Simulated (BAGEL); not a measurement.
**GaBNH5 (SMILES B[NH][GaH2]) at 3 levels**

Aim: a comparison of 3 runs (HF/3-21G, HF/6-31G*, B3LYP/6-31G*) of GaBNH5. 

The results are computed with BAGEL 1.2.2.

6 further runs of the same task are left out: 6 that didn't finish.

**1. The molecule**

GaBNH5 has 8 atoms, charge 0, and is taken as a singlet. As SMILES, `B[NH][GaH2]`. The B1–N2 distance was set to 2.519 Å, away from the relaxed value. At this shape a bond of the SMILES string is far longer than usual.

Bond lengths: N2–Ga3 1.854 Å, B1–H4 1.201 Å, B1–H5 1.201 Å, N2–H6 1.011 Å, Ga3–H7 1.556 Å, Ga3–H8 1.563 Å. Angles: N2–Ga3–H7 116.3°, N2–Ga3–H8 116.3°, Ga3–N2–H6 117.8°, H7–Ga3–H8 127.4°, H4–B1–H5 120.7°. A long bond or contact: B1–N2 2.519 Å.

**2. The energy at HF/3-21G (density fitting with qzvpp-jkfit) (run 1)**

Input file job.json:

```json
{ "bagel": [

{
  "title": "molecule",
  "basis": "3-21g",
  "df_basis": "qzvpp-jkfit",
  "angstrom": true,
  "geometry": [
    { "atom": "B", "xyz": [   -0.938408,    1.569663,   -1.670954 ] },
    { "atom": "N", "xyz": [   -0.464100,    0.159700,    0.362000 ] },
    { "atom": "Ga", "xyz": [    0.966800,   -1.005500,    0.543300 ] },
    { "atom": "H", "xyz": [   -1.893308,    2.297063,   -1.697254 ] },
    { "atom": "H", "xyz": [   -0.194008,    1.500963,   -2.610654 ] },
    { "atom": "H", "xyz": [   -1.108300,    0.239100,    1.136500 ] },
    { "atom": "H", "xyz": [    1.936600,   -1.099300,   -0.670500 ] },
    { "atom": "H", "xyz": [    1.062200,   -1.781700,    1.896900 ] }
  ]
},
{
  "title": "hf"
},
{
  "title": "print",
  "file": "orbitals.molden",
  "orbitals": true
}

]}
```

On the command line:

```console
$ BAGEL_NUM_THREADS=1 BAGEL job.json > job.out
```

Log:

```text
* using 1 threads per process

  ===============================================================
  ===============================================================

  *** Geometry ***

  { "atom" : "B", "xyz" : [     -1.773334,      2.966233,     -3.157645 ] },
  { "atom" : "N", "xyz" : [     -0.877022,      0.301789,      0.684081 ] },
  { "atom" : "Ga", "xyz" : [      1.826987,     -1.900120,      1.026688 ] },
  { "atom" : "H", "xyz" : [     -3.577834,      4.340820,     -3.207345 ] },
  { "atom" : "H", "xyz" : [     -0.366622,      2.836409,     -4.933421 ] },
  { "atom" : "H", "xyz" : [     -2.094383,      0.451834,      2.147674 ] },
  { "atom" : "H", "xyz" : [      3.659644,     -2.077376,     -1.267061 ] },
  { "atom" : "H", "xyz" : [      2.007267,     -3.366925,      3.584621 ] },

  Number of auxiliary basis functions:      508

  Since a DF basis is specified, we compute 2- and 3-index integrals:
    o Being stored without compression. Storage requirement is 0.010 GB

  Number of basis functions:       50
  Number of electrons      :       48

    * METHOD: MOLECULE                             0.14

  *** RHF ***

  === Nuclear Repulsion ===
   141.5512079397

      * DIIS with orbital gradients will be used.

  === RHF iteration (3-21g) ===
      0      -1994.96560557          0.03562259           0.04
      1      -1994.69059384          0.05546380           0.04
      2      -1995.24305641          0.00352418           0.04
      3      -1995.24939803          0.00141356           0.03
      4      -1995.25110633          0.00069665           0.03
      5      -1995.25174279          0.00028953           0.03
      6      -1995.25185172          0.00005529           0.03
      7      -1995.25185495          0.00001750           0.03
      8      -1995.25185526          0.00000844           0.03
      9      -1995.25185528          0.00000191           0.03
     10      -1995.25185528          0.00000043           0.03
     11      -1995.25185528          0.00000012           0.03
     12      -1995.25185528          0.00000007           0.03
     13      -1995.25185528          0.00000002           0.03
     14      -1995.25185528          0.00000001           0.03
    * SCF iteration converged.

    * Permanent dipole moment:
           (    0.495447,    -0.685589,     0.607509) a.u.

    * METHOD: HF                                   0.64

    * METHOD: PRINT                                0.00

  ===============================================================
```

Run time: 0.95 s. Hardware: 1 thread of Intel Xeon 6975P-C (Granite Rapids), shared host; peak memory 0.089 GiB.

**3. A single-point energy at HF/6-31G(d) (density fitting with qzvpp-jkfit, spherical functions) (run 2)**

Input file hf.json:

```json
{ "bagel": [

{
  "title": "molecule",
  "basis": "6-31gs.json",
  "df_basis": "qzvpp-jkfit",
  "angstrom": true,
  "geometry": [
    { "atom": "B", "xyz": [      -0.938408,       1.569663,      -1.670954 ] },
    { "atom": "N", "xyz": [      -0.464100,       0.159700,       0.362000 ] },
    { "atom": "Ga", "xyz": [       0.966800,      -1.005500,       0.543300 ] },
    { "atom": "H", "xyz": [      -1.893308,       2.297063,      -1.697254 ] },
    { "atom": "H", "xyz": [      -0.194008,       1.500963,      -2.610654 ] },
    { "atom": "H", "xyz": [      -1.108300,       0.239100,       1.136500 ] },
    { "atom": "H", "xyz": [       1.936600,      -1.099300,      -0.670500 ] },
    { "atom": "H", "xyz": [       1.062200,      -1.781700,       1.896900 ] }
  ]
},

{ "title": "hf" },

{ "title": "print", "file": "orbitals.molden", "orbitals": true }

]}
```

The basis set 6-31G* is read from a file made from the Basis Set Exchange's data (not shown).

On the command line:

```console
$ BAGEL_NUM_THREADS=1 BAGEL hf.json > hf.out
```

Log:

```text
* using 1 threads per process

  ===============================================================
  ===============================================================

  *** Geometry ***

  { "atom" : "B", "xyz" : [     -1.773334,      2.966233,     -3.157645 ] },
  { "atom" : "N", "xyz" : [     -0.877022,      0.301789,      0.684081 ] },
  { "atom" : "Ga", "xyz" : [      1.826987,     -1.900120,      1.026688 ] },
  { "atom" : "H", "xyz" : [     -3.577834,      4.340820,     -3.207345 ] },
  { "atom" : "H", "xyz" : [     -0.366622,      2.836409,     -4.933421 ] },
  { "atom" : "H", "xyz" : [     -2.094383,      0.451834,      2.147674 ] },
  { "atom" : "H", "xyz" : [      3.659644,     -2.077376,     -1.267061 ] },
  { "atom" : "H", "xyz" : [      2.007267,     -3.366925,      3.584621 ] },

  Number of auxiliary basis functions:      508

  Since a DF basis is specified, we compute 2- and 3-index integrals:
    o Being stored without compression. Storage requirement is 0.020 GB

  Number of basis functions:       70
  Number of electrons      :       48

    * METHOD: MOLECULE                             0.23

  *** RHF ***

  === Nuclear Repulsion ===
   141.5512079397

      * DIIS with orbital gradients will be used.

  === RHF iteration (6-31gs.json) ===
      0      -2004.49633604          0.02758182           0.05
      1      -2004.28995790          0.03900631           0.04
      2      -2004.81311344          0.00295493           0.04
      3      -2004.81878976          0.00144908           0.04
      4      -2004.82001386          0.00061422           0.04
      5      -2004.82041915          0.00028916           0.04
      6      -2004.82057940          0.00013670           0.04
      7      -2004.82062374          0.00002705           0.04
      8      -2004.82062506          0.00000947           0.04
      9      -2004.82062522          0.00000334           0.04
     10      -2004.82062523          0.00000205           0.04
     11      -2004.82062523          0.00000041           0.04
     12      -2004.82062523          0.00000020           0.04
     13      -2004.82062523          0.00000007           0.04
     14      -2004.82062523          0.00000003           0.04
     15      -2004.82062523          0.00000001           0.04
     16      -2004.82062523          0.00000001           0.04
    * SCF iteration converged.

    * Permanent dipole moment:
           (    0.502676,    -0.827214,     0.869829) a.u.

    * METHOD: HF                                   0.86

    * METHOD: PRINT                                0.01

  ===============================================================
```

Wall time 1.2 s (1 thread of Intel Xeon 6975P-C (Granite Rapids), shared host); peak memory 0.11 GiB.

**4. A single-point energy at B3LYP/6-31G(d) (density fitting with qzvpp-jkfit, spherical functions) (run 3)**

Input file input.json:

```json
{ "bagel": [

{
  "title": "molecule",
  "basis": "6-31gs.json",
  "df_basis": "qzvpp-jkfit",
  "angstrom": true,
  "geometry": [
    { "atom": "B", "xyz": [   -0.938408,    1.569663,   -1.670954 ] },
    { "atom": "N", "xyz": [   -0.464100,    0.159700,    0.362000 ] },
    { "atom": "Ga", "xyz": [    0.966800,   -1.005500,    0.543300 ] },
    { "atom": "H", "xyz": [   -1.893308,    2.297063,   -1.697254 ] },
    { "atom": "H", "xyz": [   -0.194008,    1.500963,   -2.610654 ] },
    { "atom": "H", "xyz": [   -1.108300,    0.239100,    1.136500 ] },
    { "atom": "H", "xyz": [    1.936600,   -1.099300,   -0.670500 ] },
    { "atom": "H", "xyz": [    1.062200,   -1.781700,    1.896900 ] }
  ]
},
{ "title": "ks", "xc_func": "b3lyp" },
{ "title": "print", "file": "orbitals.molden", "orbitals": true }

]}
```

The basis set 6-31G* is read from a file made from the Basis Set Exchange's data (not shown).

On the command line:

```console
$ BAGEL_NUM_THREADS=1 BAGEL input.json > input.out
```

Log:

```text
* using 1 threads per process

  ===============================================================
  ===============================================================

  *** Geometry ***

  { "atom" : "B", "xyz" : [     -1.773334,      2.966233,     -3.157645 ] },
  { "atom" : "N", "xyz" : [     -0.877022,      0.301789,      0.684081 ] },
  { "atom" : "Ga", "xyz" : [      1.826987,     -1.900120,      1.026688 ] },
  { "atom" : "H", "xyz" : [     -3.577834,      4.340820,     -3.207345 ] },
  { "atom" : "H", "xyz" : [     -0.366622,      2.836409,     -4.933421 ] },
  { "atom" : "H", "xyz" : [     -2.094383,      0.451834,      2.147674 ] },
  { "atom" : "H", "xyz" : [      3.659644,     -2.077376,     -1.267061 ] },
  { "atom" : "H", "xyz" : [      2.007267,     -3.366925,      3.584621 ] },

  Number of auxiliary basis functions:      508

  Since a DF basis is specified, we compute 2- and 3-index integrals:
    o Being stored without compression. Storage requirement is 0.020 GB

  Number of basis functions:       70
  Number of electrons      :       48

    * METHOD: MOLECULE                             0.19

  *** Kohn-Sham DFT ***

    * Removing 11684 points whose weight is below 1.00e-10
    * Grid points: 107564

  === Nuclear Repulsion ===
   141.5512079397

       - DIIS with orbital gradients will be used.

  === KS iteration (b3lyp / 6-31gs.json) ===
      0      -1933.92059515          0.09139680           0.28
      1      -1686.96077416          0.21682269           0.27
      2      -1899.72449175          0.09600974           0.28
      3      -1779.09747666          0.21242492           0.27
      4      -1909.19855914          0.18335113           0.27
      5      -1912.29447829          0.16727944           0.27
      6      -1918.11080196          0.18183758           0.27
      7      -1907.99853745          0.19268447           0.27
      8      -1904.24921061          0.13580008           0.27
      9      -2005.63158342          0.06448757           0.27
     10      -1931.86118794          0.19559763           0.27
     11      -1941.92934199          0.25366502           0.28
     12      -1944.40731299          0.28774356           0.27
     13      -1954.89690138          0.33079246           0.27
     14      -1999.18092000          0.10267741           0.31
     15      -1997.50717552          0.11753405           0.34
     16      -2006.59731564          0.03935752           0.34
     17      -2006.61295349          0.03834000           0.35
     18      -2006.78989513          0.02768810           0.36
     19      -2007.06810665          0.00321880           0.36
     20      -2007.07301147          0.00042215           0.36
     21      -2007.07305969          0.00022171           0.35
     22      -2007.07308060          0.00006466           0.31
     23      -2007.07308276          0.00001634           0.32
     24      -2007.07308287          0.00000626           0.32
     25      -2007.07308289          0.00000237           0.32
     26      -2007.07308290          0.00000074           0.33
     27      -2007.07308290          0.00000038           0.35
     28      -2007.07308290          0.00000026           0.32
     29      -2007.07308290          0.00000004           0.31
     30      -2007.07308290          0.00000002           0.27
     31      -2007.07308290          0.00000001           0.28
    * SCF iteration converged.

    * Permanent dipole moment:
           (    0.547582,    -0.727698,     0.613281) a.u.

    * METHOD: KS                                  10.11

    * METHOD: PRINT                                0.01

  ===============================================================
```

Run time: 11 s. Hardware: 1 thread of Intel Xeon 6975P-C (Granite Rapids), shared host; peak memory 0.39 GiB.

**5. All runs side by side**

```
run                                                                 level   energy (Eh)  dipole moment (D)  HOMO energy (eV)  LUMO energy (eV)  wall time
  1                           HF/3-21G (density fitting with qzvpp-jkfit)  -1995.251855               2.65             -9.12              1.33     0.95 s
  2     HF/6-31G* (density fitting with qzvpp-jkfit, spherical functions)  -2004.820625               3.31             -9.13              1.39      1.2 s
  3  B3LYP/6-31G* (density fitting with qzvpp-jkfit, spherical functions)  -2007.073083               2.79             -6.08             -2.71       11 s
```

**6. Outcome**

```
            quantity           value
 run 3: total energy  -2007.07308 Eh
run 3: dipole moment          2.79 D
  run 3: HOMO energy        -6.08 eV
  run 3: LUMO energy        -2.71 eV
run 3: HOMO–LUMO gap         3.36 eV
```

What this shows: The dipole moment (its size) runs from 2.65 D (HF/3-21G) to 3.31 D (HF/6-31G*). The HOMO–LUMO gap runs from 3.36 eV (B3LYP/6-31G*) to 10.52 eV (HF/6-31G*). Exact exchange widens orbital gaps. All runs together took 13 s, the longest 11 s.
